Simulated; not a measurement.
# A two-dimensional sheet of InP of the honeycomb type: a line through a two-coordinate scan

One line of a two-coordinate grid on a two-dimensional sheet of InP of the honeycomb type (2 atoms in the cell): buckling: height of In1 above P2 is varied, at lattice constant a of the sheet (both vectors scaled alike) = 4.278 Å.

Program: an electronic-structure code. Level of theory: DFT PBE+D3(BJ), scalar-relativistic, plane waves, PAW. These are calculated values, not measurements.

30 further runs of the same task are left out: 30 set aside as unsound or not needed.

### 1 The system as given

The structure is hexagonal, space group P-6m2 (No. 187). Conventional cell: a = 4.278 Å, b = 4.278 Å, c = 28.000 Å, α = 90.00°, β = 90.00°, γ = 120.00°. In (site symmetry -6m2) has 3 P at 2.47 Å as nearest neighbours. P (site symmetry -6m2) has 3 In at 2.47 Å as nearest neighbours.

Structure file:

```xyz
2
Lattice="4.2780 0.0000 0.0000 -2.1390 3.7049 0.0000 0.0000 0.0000 28.0000" Properties=species:S:1:pos:R:3 pbc="T T T"
In    0.0000    2.4699   14.0000
P     2.1390    1.2350   14.0000
```

This is the geometry of the first run shown, built on a cell relaxed beforehand with the same method.

### 2 The scan

Atoms count from 1 in the order of the input.

The lattice constant and the buckling of a sheet are varied, nothing relaxed.

The axes are (1) lattice constant a of the sheet (both vectors scaled alike): 8 values from 3.940 to 4.413 Å; (2) buckling: height of In1 above P2: 8 values from 0.000 to 1.000 Å.

Nothing else is relaxed. Points are written as (first, second).

### 3 Grid point (4.278 Å, 0.000 Å)

The sheet is isolated along c: the input cuts the Coulomb interaction between periodic copies.

Contents of input.yaml:

```yaml
crystal:
  lattice:
    - [4.278, 0.0, 0.0]
    - [-2.139, 3.7048566774, 0.0]
    - [0.0, 0.0, 28.0]
  atoms:
    - { symbol: In, position: [0.3333333333, 0.6666666667, 0.5] }
    - { symbol: P, position: [0.6666666667, 0.3333333333, 0.5] }
  periodic: [true, true, false]
basis:
  ecutwfc: 420
kpoints:
  mp_grid: { grid: [9, 9, 1] }
hamiltonian:
  xc: pbe
  pseudopotentials: { kind: paw, paw: { folder: soft_1 } }
  dispersion: d3bj
scf:
  occupations: { method: gaussian, width: 0.02 }
output:
  forces: true
  stress: true
  eigenvalues: true
```

On the command line:

```bash
dft run input.yaml --threads 1 --pin off --max-ram 3072MiB --backend cpu --events-out ev --progress --plain --runs-dir out
```

What it wrote, shortened:

```text
Warning: RAYON_NUM_THREADS=1 ignored (pool sized by the plan → 1); use --threads N
[...]
Pseudopotentials: kind: paw
Pseudopotential: In, paw, valence charge 13, recommended cutoff 420 eV (normal), <dir>
Pseudopotential: P, paw, valence charge 5, recommended cutoff 420 eV (normal), <dir>
Functional definition: PBE
[...]
Crystal: 2 atoms, lattice volume = 443.783 Å³
Basis set: ecut = 420 eV, 8655 PW (Γ), exchange–correlation on 60×60×384 points (8 copies of the dense FFT grid, shifted against one another)
Bands: 13, of which v1, the nominal top of the filled ones, is band 9 counted from 1 (8 counted from 0)
Symmetry: 12 space group operations
Space group: P-6m2 (ITA 187), of the structure as read, at distance tolerance 7.6e-5 Å
k-points: 12 of 81 (time reversal used)
[...]
SCF iter   1: F=—  HF=-6354.079176 eV  |F-HF|=—  |Δ(HF+E_count)|=         —  Δρ=1.52e-2  dr2=2.32e0  ethr=3.10e-3  ⟨swp⟩=11.8  Hψ=1649  notcnv=0
[...]
SCF iter   7: F=-6353.407717 eV  HF=-6353.407716 eV  |F-HF|=1.35e-7  |Δ(HF+E_count)|=   1.24e-6  Δρ=4.36e-6  dr2=9.18e-8  ethr=5.56e-10  ⟨swp⟩=13.6  Hψ=1186  notcnv=0
[...]
SCF converged after 7 iterations
Free energy (F): -6353.407717 eV
[...]
E sigma→0 (E₀):  -6353.407717 eV
Fermi energy:    -4.965653 eV
[...]
--- Forces (eV/Å), atoms counted from 1 ---
  atom   1  In     0.00000000    -0.00000000     0.00000000
  atom   2  P      0.00000000     0.00000000     0.00000000
[...]
--- 2D stress c σ (N/m, compression-positive) ---
       -0.681349       0.000000       0.000000
        0.000000      -0.681349       0.000000
        0.000000       0.000000       0.000000
  P = ½ c Tr σ = -0.6813 N/m
--- Band table (eV; the first three rows and the last of 12) ---
  k-point 0: bands = ["-19.5610", "-19.4299", "-19.4299", "-19.3131", "-19.3131", "-15.3477", "-6.7679", "-5.7453", "-5.7453", "-4.8370", "-0.8852", "-0.5642", "-0.5642"]
[...]
  ° read free of the cell's end (the report's vacuum.weakly_bound_levels)
```

It took 6.3 s on 1 thread of AMD EPYC 7R43 (Zen 3), shared host; peak memory 0.54 GiB.

This gives gap on the mesh 0.26 eV (a mesh can miss band crossings, so it may be none).

### 4 Point (4.278 Å, 0.143 Å)

Changes to input.yaml since step 3:

```diff
@@ -6,4 +6,4 @@
   atoms:
-    - { symbol: In, position: [0.3333333333, 0.6666666667, 0.5] }
-    - { symbol: P, position: [0.6666666667, 0.3333333333, 0.5] }
+    - { symbol: In, position: [0.3333333333, 0.6666666667, 0.5025535714] }
+    - { symbol: P, position: [0.6666666667, 0.3333333333, 0.4974464286] }
   periodic: [true, true, false]
```

On the command line:

```bash
dft run input.yaml --threads 1 --pin off --max-ram 3072MiB --backend cpu --events-out ev --progress --plain --runs-dir out
```

What it wrote, shortened:

```text
[...]
SCF converged after 9 iterations
Free energy (F): -6353.414961 eV
[...]
E sigma→0 (E₀):  -6353.414961 eV
Fermi energy:    -4.944594 eV
[...]
--- Forces (eV/Å), atoms counted from 1 ---
  atom   1  In     0.00000000    -0.00000000     0.09490257
  atom   2  P      0.00000000     0.00000000    -0.09500622
[...]
--- 2D stress c σ (N/m, compression-positive) ---
       -0.725743       0.000000       0.000000
        0.000000      -0.725743       0.000000
        0.000000       0.000000       0.000000
  P = ½ c Tr σ = -0.7257 N/m
--- Band table (eV; the first three rows and the last of 12) ---
  k-point 0: bands = ["-19.5319", "-19.4005", "-19.4005", "-19.2891", "-19.2891", "-15.3280", "-6.7956", "-5.7172", "-5.7172", "-4.7890", "-1.0132", "-0.5415", "-0.5415"]
[...]
  ° read free of the cell's end (the report's vacuum.weakly_bound_levels)
```

It took 6.7 s on 1 thread of AMD EPYC 7R43 (Zen 3), shared host; peak memory 0.54 GiB.

Read from this run: gap on the mesh 0.31 eV (a mesh can miss band crossings, so it may be none).

### 5 Point (4.278 Å, 0.286 Å)

Changes to input.yaml since step 4:

```diff
@@ -6,4 +6,4 @@
   atoms:
-    - { symbol: In, position: [0.3333333333, 0.6666666667, 0.5025535714] }
-    - { symbol: P, position: [0.6666666667, 0.3333333333, 0.4974464286] }
+    - { symbol: In, position: [0.3333333333, 0.6666666667, 0.5051071429] }
+    - { symbol: P, position: [0.6666666667, 0.3333333333, 0.4948928571] }
   periodic: [true, true, false]
```

On the command line:

```bash
dft run input.yaml --threads 1 --pin off --max-ram 3072MiB --backend cpu --events-out ev --progress --plain --runs-dir out
```

What it wrote, shortened:

```text
Warning: RAYON_NUM_THREADS=1 ignored (pool sized by the plan → 1); use --threads N
[...]
[... 4 set-up lines as earlier in the session ...]
[...]
Crystal: 2 atoms, lattice volume = 443.783 Å³
Basis set: ecut = 420 eV, 8655 PW (Γ), exchange–correlation on 60×60×384 points (8 copies of the dense FFT grid, shifted against one another)
Bands: 13, of which v1, the nominal top of the filled ones, is band 9 counted from 1 (8 counted from 0)
Symmetry: 6 space group operations
Space group: P3m1 (ITA 156), of the structure as read, at distance tolerance 7.6e-5 Å
k-points: 12 of 81 (time reversal used)
[...]
SCF iter   1: F=—  HF=-6354.089197 eV  |F-HF|=—  |Δ(HF+E_count)|=         —  Δρ=1.50e-2  dr2=2.39e0  ethr=3.10e-3  ⟨swp⟩=12.3  Hψ=1668  notcnv=0
[...]
SCF iter   9: F=-6353.431433 eV  HF=-6353.431433 eV  |F-HF|=7.00e-9  |Δ(HF+E_count)|=   2.31e-7  Δρ=1.11e-6  dr2=4.72e-9  ethr=5.56e-10  ⟨swp⟩=12.4  Hψ=1095  notcnv=0
[...]
SCF converged after 9 iterations
Free energy (F): -6353.431433 eV
[...]
E sigma→0 (E₀):  -6353.431433 eV
Fermi energy:    -4.884258 eV
[...]
--- Forces (eV/Å), atoms counted from 1 ---
  atom   1  In     0.00000000    -0.00000000     0.11835984
  atom   2  P      0.00000000     0.00000000    -0.11835783
[...]
--- 2D stress c σ (N/m, compression-positive) ---
       -0.861354       0.000000       0.000000
        0.000000      -0.861354       0.000000
        0.000000       0.000000       0.000000
  P = ½ c Tr σ = -0.8614 N/m
--- Band table (eV; the first three rows and the last of 12) ---
  k-point 0: bands = ["-19.4482", "-19.3172", "-19.3172", "-19.2188", "-19.2188", "-15.2690", "-6.8746", "-5.6352", "-5.6352", "-4.6520", "-1.2479", "-0.4758", "-0.4758"]
[...]
  ° read free of the cell's end (the report's vacuum.weakly_bound_levels)
```

It took 6.6 s on 1 thread of AMD EPYC 7R43 (Zen 3), shared host; peak memory 0.53 GiB.

From the log: gap on the mesh 0.47 eV (a mesh can miss band crossings, so it may be none).

### 6 The run at (4.278 Å, 0.429 Å)

Changes to input.yaml since step 5:

```diff
@@ -6,4 +6,4 @@
   atoms:
-    - { symbol: In, position: [0.3333333333, 0.6666666667, 0.5051071429] }
-    - { symbol: P, position: [0.6666666667, 0.3333333333, 0.4948928571] }
+    - { symbol: In, position: [0.3333333333, 0.6666666667, 0.5076607143] }
+    - { symbol: P, position: [0.6666666667, 0.3333333333, 0.4923392857] }
   periodic: [true, true, false]
```

On the command line:

```bash
dft run input.yaml --threads 1 --pin off --max-ram 3072MiB --backend cpu --events-out ev --progress --plain --runs-dir out
```

What it wrote, shortened:

```text
Warning: RAYON_NUM_THREADS=1 ignored (pool sized by the plan → 1); use --threads N
[...]
[... 4 set-up lines as earlier in the session ...]
[...]
Crystal: 2 atoms, lattice volume = 443.783 Å³
Basis set: ecut = 420 eV, 8655 PW (Γ), exchange–correlation on 60×60×384 points (8 copies of the dense FFT grid, shifted against one another)
Bands: 13, of which v1, the nominal top of the filled ones, is band 9 counted from 1 (8 counted from 0)
[... 2 set-up lines as earlier in the session ...]
k-points: 12 of 81 (time reversal used)
[...]
SCF iter   1: F=—  HF=-6354.086939 eV  |F-HF|=—  |Δ(HF+E_count)|=         —  Δρ=1.47e-2  dr2=2.46e0  ethr=3.10e-3  ⟨swp⟩=11.6  Hψ=1614  notcnv=0
[...]
SCF iter   9: F=-6353.442950 eV  HF=-6353.442950 eV  |F-HF|=2.48e-9  |Δ(HF+E_count)|=   2.78e-7  Δρ=1.45e-6  dr2=1.15e-8  ethr=5.56e-10  ⟨swp⟩=9.7  Hψ=1172  notcnv=0
[...]
SCF converged after 9 iterations
Free energy (F): -6353.442950 eV
[...]
E sigma→0 (E₀):  -6353.442950 eV
Fermi energy:    -4.790755 eV
[...]
--- Forces (eV/Å), atoms counted from 1 ---
  atom   1  In    -0.00000000    -0.00000000     0.01985320
  atom   2  P      0.00000000     0.00000000    -0.01990466
[...]
--- 2D stress c σ (N/m, compression-positive) ---
       -1.086779       0.000000       0.000000
        0.000000      -1.086779       0.000000
        0.000000       0.000000       0.000000
  P = ½ c Tr σ = -1.0868 N/m
--- Band table (eV; the first three rows and the last of 12) ---
  k-point 0: bands = ["-19.3215", "-19.1944", "-19.1944", "-19.1090", "-19.1090", "-15.1697", "-6.9926", "-5.5033", "-5.5033", "-4.4427", "-1.5059", "-0.3714", "-0.3714"]
[...]
  ° read free of the cell's end (the report's vacuum.weakly_bound_levels)
```

It took 6.5 s on 1 thread of AMD EPYC 7R43 (Zen 3), shared host; peak memory 0.54 GiB.

This gives gap on the mesh 0.70 eV (a mesh can miss band crossings, so it may be none).

### 7 The run at (4.278 Å, 0.571 Å)

Changes to input.yaml since step 6:

```diff
@@ -6,4 +6,4 @@
   atoms:
-    - { symbol: In, position: [0.3333333333, 0.6666666667, 0.5076607143] }
-    - { symbol: P, position: [0.6666666667, 0.3333333333, 0.4923392857] }
+    - { symbol: In, position: [0.3333333333, 0.6666666667, 0.5101964286] }
+    - { symbol: P, position: [0.6666666667, 0.3333333333, 0.4898035714] }
   periodic: [true, true, false]
```

On the command line:

```bash
dft run input.yaml --threads 1 --pin off --max-ram 3072MiB --backend cpu --events-out ev --progress --plain --runs-dir out
```

What it wrote, shortened:

```text
[...]
SCF converged after 9 iterations
Free energy (F): -6353.430619 eV
[...]
E sigma→0 (E₀):  -6353.430619 eV
Fermi energy:    -4.674190 eV
[...]
--- Forces (eV/Å), atoms counted from 1 ---
  atom   1  In     0.00000000    -0.00000000    -0.21630667
  atom   2  P      0.00000000     0.00000000     0.21635672
[...]
--- 2D stress c σ (N/m, compression-positive) ---
       -1.382376       0.000000       0.000000
        0.000000      -1.382376       0.000000
        0.000000       0.000000       0.000000
  P = ½ c Tr σ = -1.3824 N/m
--- Band table (eV; the first three rows and the last of 12) ---
  k-point 0: bands = ["-19.1681", "-19.0517", "-19.0517", "-18.9699", "-18.9699", "-15.0305", "-7.1348", "-5.3290", "-5.3290", "-4.1879", "-1.7624 (-1.7624°)", "-0.3535", "-0.2363"]
[...]
  ° read free of the cell's end (the report's vacuum.weakly_bound_levels)
```

Run time: 6.9 s. Hardware: 1 thread of AMD EPYC 7R43 (Zen 3), shared host; peak memory 0.53 GiB.

This gives gap on the mesh 0.97 eV; ionisation potential 4.61 eV (top face), 5.71 eV (bottom face); electron affinity 3.64 eV (top face), 4.74 eV (bottom face).

### 8 Point (4.278 Å, 0.857 Å)

Changes to input.yaml since step 7:

```diff
@@ -6,4 +6,4 @@
   atoms:
-    - { symbol: In, position: [0.3333333333, 0.6666666667, 0.5101964286] }
-    - { symbol: P, position: [0.6666666667, 0.3333333333, 0.4898035714] }
+    - { symbol: In, position: [0.3333333333, 0.6666666667, 0.5153035714] }
+    - { symbol: P, position: [0.6666666667, 0.3333333333, 0.4846964286] }
   periodic: [true, true, false]
@@ -23 +23,5 @@
   eigenvalues: true
+  write_density: true
+  write_potential: true
+  elf: true
+  volumetric_format: npy
```

On the command line:

```bash
dft run input.yaml --threads 1 --pin off --max-ram 3072MiB --backend cpu --events-out ev --progress --plain --runs-dir out
```

What it wrote, shortened:

```text
[...]
WARN: The input density's exchange-correlation potential varies sharply where the density is thin. Do not read a vacuum level from v_tot or v_xc, or from such a field of the output density. On a cell that repeats whose density bears no net charge and no dipole along the vacuum's axis use [...]
SCF converged after 9 iterations
Free energy (F): -6353.259945 eV
[...]
E sigma→0 (E₀):  -6353.259945 eV
Fermi energy:    -4.280356 eV
[...]
--- Forces (eV/Å), atoms counted from 1 ---
  atom   1  In    -0.00000000    -0.00000000    -1.03931351
  atom   2  P      0.00000000     0.00000000     1.03923941
[...]
--- 2D stress c σ (N/m, compression-positive) ---
       -2.038435       0.000000       0.000000
        0.000000      -2.038435       0.000000
        0.000000       0.000000       0.000000
  P = ½ c Tr σ = -2.0384 N/m
--- Band table (eV; the first three rows and the last of 12) ---
  k-point 0: bands = ["-18.8422", "-18.7609", "-18.7609", "-18.6589", "-18.6589", "-14.6391", "-7.4570", "-4.8808", "-4.8808", "-3.6801", "-2.1809 (-2.1809°)", "-0.6191", "0.0928"]
[...]
  ° read free of the cell's end (the report's vacuum.weakly_bound_levels)
```

Wall time 8.4 s (1 thread of AMD EPYC 7R43 (Zen 3), shared host); peak memory 0.55 GiB.

From the log: gap on the mesh 1.20 eV; ionisation potential 4.11 eV (top face), 5.65 eV (bottom face); electron affinity 2.91 eV (top face), 4.45 eV (bottom face).

Density in a lattice plane of the grid's cell (edges 4.28 and 28.00 Å, at 0.333 of the third edge), which holds P.

Ten even steps from ' ' (0.00 e/Å³) to '@' (0.61 e/Å³):
```
            
            
            
            
            
            
            
            
  ..        
--::--@@##@@
      --##--
            
            
            
            
            
            
            
            
            
```
Columns run along the first of these edges and rows up along the second, over one cell in 6 and 20 even steps from the bottom left corner. Atoms in the plane (fractional): P at (0.67, 0.48).

ELF in the same plane.

Ten even steps from ' ' (0.00) to '@' (0.92):
```
            
            
            
            
            
            
            
            
------======
++::++%%..%%
==  ==@@@@@@
      ::--::
            
            
            
            
            
            
            
            
```
Columns run along the first of these edges and rows up along the second, over one cell in 6 and 20 even steps from the bottom left corner. Atoms in the plane (fractional): P at (0.67, 0.48).

Both are smooth fields of the valence electrons: close to the nuclei they are not physical.

Outside the cores ELF peaks at 0.92 beside P, off the lines to its neighbours, 1.0 Å from P; 0.88 on the P–In line, 0.9 Å from P.

### 9 What came out

```
buckling: height of In1 above P2 (Å)  step  energy (meV/atom)  slope (meV/atom per Å)  band gap on the k-mesh (eV)
                               0.000     3                 18                       0                         0.26
                               0.143     4                 14                     −48                         0.31
                               0.286     5                  6                     −59                         0.47
                               0.429     6                  0                     −10                         0.70
                               0.571     7                  6                     108                         0.97
                               0.714     –                 34                     291                         1.20
                               0.857     8                 92                     520                         1.20
                               1.000     –                184                     772                         0.96
```

Energies count from the lowest point of the line. Rows without a step come from runs not printed here or follow by symmetry. Slopes come from the forces (and the stress, where the cell changes), not from differences of energies.

What this shows: Along the line the energy is lowest at 0.429 Å. Energies and slopes round the minimum, fitted together, put the minimum at 0.4449 Å, with a curvature of about 640 meV/atom per Å². The well is lopsided: two grid steps out, the energy rises by 14 meV/atom towards smaller values and 34 meV/atom towards larger ones. The highest point computed, at 1.000 Å, lies 184 meV/atom above the lowest. This is one cut through a surface in two coordinates; the map's lowest point lies off it. The gap on the mesh closes on part of the grid.

These are semilocal Kohn-Sham gaps, which aren't the measured quantity. Such gaps usually fall short of the measured ones.
